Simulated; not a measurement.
# SnSe: structure types compared, part 2 of 4

Which of 2 starting structures gives the lowest energy for SnSe? Each is relaxed alike.

DFT r2SCAN, scalar-relativistic, plane waves, PAW. Earlier steps stand in the parts before.

### Step 4. Variant: xc lda, lower_state_search light

input.yaml reads:

```yaml
crystal:
  lattice:
    - [4.1335479492, 0.0, 0.0]
    - [-2.0667739746, 3.5797575317, 0.0]
    - [0.0, 0.0, 7.4927009299]
  atoms:
    - { symbol: Sn, position: [0.0, 0.0, 0.0] }
    - { symbol: Sn, position: [0.0, 0.0, 0.5] }
    - { symbol: Se, position: [0.3333333333, 0.6666666667, 0.25] }
    - { symbol: Se, position: [0.6666666667, 0.3333333333, 0.75] }
basis:
  ecutwfc: 500
kpoints:
  mp_grid: { grid: [12, 12, 8] }
hamiltonian:
  xc: lda
scf:
  occupations: { method: gaussian, width: 0.1 }
  lower_state_search: light
output:
  forces: true
  eigenvalues: true
  stress: true
```

Launch:

```console
dft run input.yaml --threads 1 --pin off --max-ram 3072MiB --backend cpu --events-out ev --progress --plain --runs-dir out
```

The program printed (excerpt; [...] marks lines left out):

```text
Warning: RAYON_NUM_THREADS=1 ignored (pool sized by the plan → 1); use --threads N
[...]
Pseudopotentials: kind: paw
Pseudopotential: Sn, paw, valence charge 14, recommended cutoff 420 eV (normal), Sn.paw
Pseudopotential: Se, paw, valence charge 16, recommended cutoff 420 eV (normal), Se.paw
Functional definition: SPW92
[...]
Crystal: 4 atoms, lattice volume = 110.870 Å³
Basis set: ecut = 500 eV, 2805 PW (Γ)
[...]
--- Forces (eV/Å), atoms counted from 1 ---
  atom   1  Sn     0.00000000     0.00000000     0.00000000
  atom   2  Sn     0.00000000     0.00000000    -0.00000000
  atom   3  Se    -0.00000000     0.00000000     0.00000000
  atom   4  Se     0.00000000    -0.00000000     0.00000000
[...]
--- Stress (GPa, compression-positive) ---
       -3.057127       0.000000       0.000000
        0.000000      -3.057127       0.000000
        0.000000       0.000000      -3.633632
  P = ⅓ Tr σ = -3.2493 GPa (-32.493 kbar)
--- Band table (eV; the first three rows and the last of 95) ---
[...]
```

Run time: 27 s. Hardware: 1 thread of Arm Neoverse V2, shared host; peak memory 0.59 GiB.

```
    run     ending   energy change  pressure (GPa)  gap (eV)  force (eV/Å)  cycles     time
 step 3  converged               -             0.0      0.00          0.00       -  6.9 min
variant  converged  not comparable            -3.2      0.00          0.00       6     27 s
```

A change of functional puts the total energy on another scale; the pressure goes from 0.0 to -3.2 GPa. 

### Step 5. Candidate B: CoSn type (P6/mmm, No. 191)

Symmetry: P6/mmm, No. 191, hexagonal system. The conventional cell has a = 6.193 Å, b = 6.193 Å, c = 4.996 Å, α = 90.00°, β = 90.00°, γ = 120.00°. Sn (site symmetry mmm) is surrounded by 6 Se at 3.07 to 3.10 Å and 4 Sn at 3.10 Å. Se (site symmetry 6/mmm) has 6 Sn at 3.10 Å as nearest neighbours. Se (site symmetry -6m2) is surrounded by 6 Sn at 3.07 Å.

```
Sn Se
1.0
     6.19274    0.00000    0.00000
    -3.09637    5.36307    0.00000
     0.00000    0.00000    4.99642
Sn Se
3 3
Direct
  0.50000 0.00000 0.00000
  0.50000 0.50000 0.00000
  0.00000 0.50000 0.00000
  0.00000 0.00000 0.00000
  0.33333 0.66667 0.50000
  0.66667 0.33333 0.50000
```

### Step 6. A first look at the start (candidate B)

input.yaml reads:

```yaml
crystal:
  lattice:
    - [6.1927406795, 0.0, 0.0]
    - [-3.0963703398, 5.3630707475, 0.0]
    - [0.0, 0.0, 4.9964157755]
  atoms:
    - { symbol: Sn, position: [0.5, 0.0, 0.0] }
    - { symbol: Sn, position: [0.5, 0.5, 0.0] }
    - { symbol: Sn, position: [0.0, 0.5, 0.0] }
    - { symbol: Se, position: [0.0, 0.0, 0.0] }
    - { symbol: Se, position: [0.3333333333, 0.6666666667, 0.5] }
    - { symbol: Se, position: [0.6666666667, 0.3333333333, 0.5] }
basis:
  ecutwfc: 500
kpoints:
  mp_grid: { grid: [3, 3, 4] }
hamiltonian:
  xc: r2scan
scf:
  occupations: { method: gaussian, width: 0.1 }
  lower_state_search: "off"
output:
  forces: true
  stress: true
  eigenvalues: true
```

Launch:

```console
dft run input.yaml --threads 1 --pin off --max-ram 3072MiB --backend cpu --events-out ev --progress --plain --runs-dir out
```

The program printed (excerpt; [...] marks lines left out):

```text
[...]
SCF converged after 8 iterations
Free energy (F): -34550.002111 eV
[...]
E sigma→0 (E₀):  -34549.990931 eV
Entropy (-TS):   -0.022359 eV (-3.726 meV/atom)
Fermi energy:    7.986956 eV
[...]
--- Forces (eV/Å), atoms counted from 1 ---
  atom   1  Sn     0.00000000     0.00000000     0.00000000
  atom   2  Sn    -0.00000000     0.00000000     0.00000000
  atom   3  Sn     0.00000000     0.00000000     0.00000000
  atom   4  Se    -0.00000000    -0.00000000     0.00000000
  atom   5  Se     0.00000000    -0.00000000     0.00000000
  atom   6  Se    -0.00000000     0.00000000     0.00000000
[...]
--- Stress (GPa, compression-positive) ---
        3.890673       0.000000       0.000000
       -0.000000       3.890673       0.000000
        0.000000       0.000000      -7.321705
  P = ⅓ Tr σ = 0.1532 GPa (1.532 kbar)
--- Band table (eV; the first three rows and the last of 9) ---
[...]
```

Run time: 15 s. Hardware: 1 thread of Arm Neoverse V2, shared host; peak memory 0.83 GiB.

From the probe: pressure 0.2 GPa, largest force 0.00 eV/Å, gap on this mesh none (metal). The gap decides the next run's mesh: 6×6×8 points.

[end of part 2 of 4]
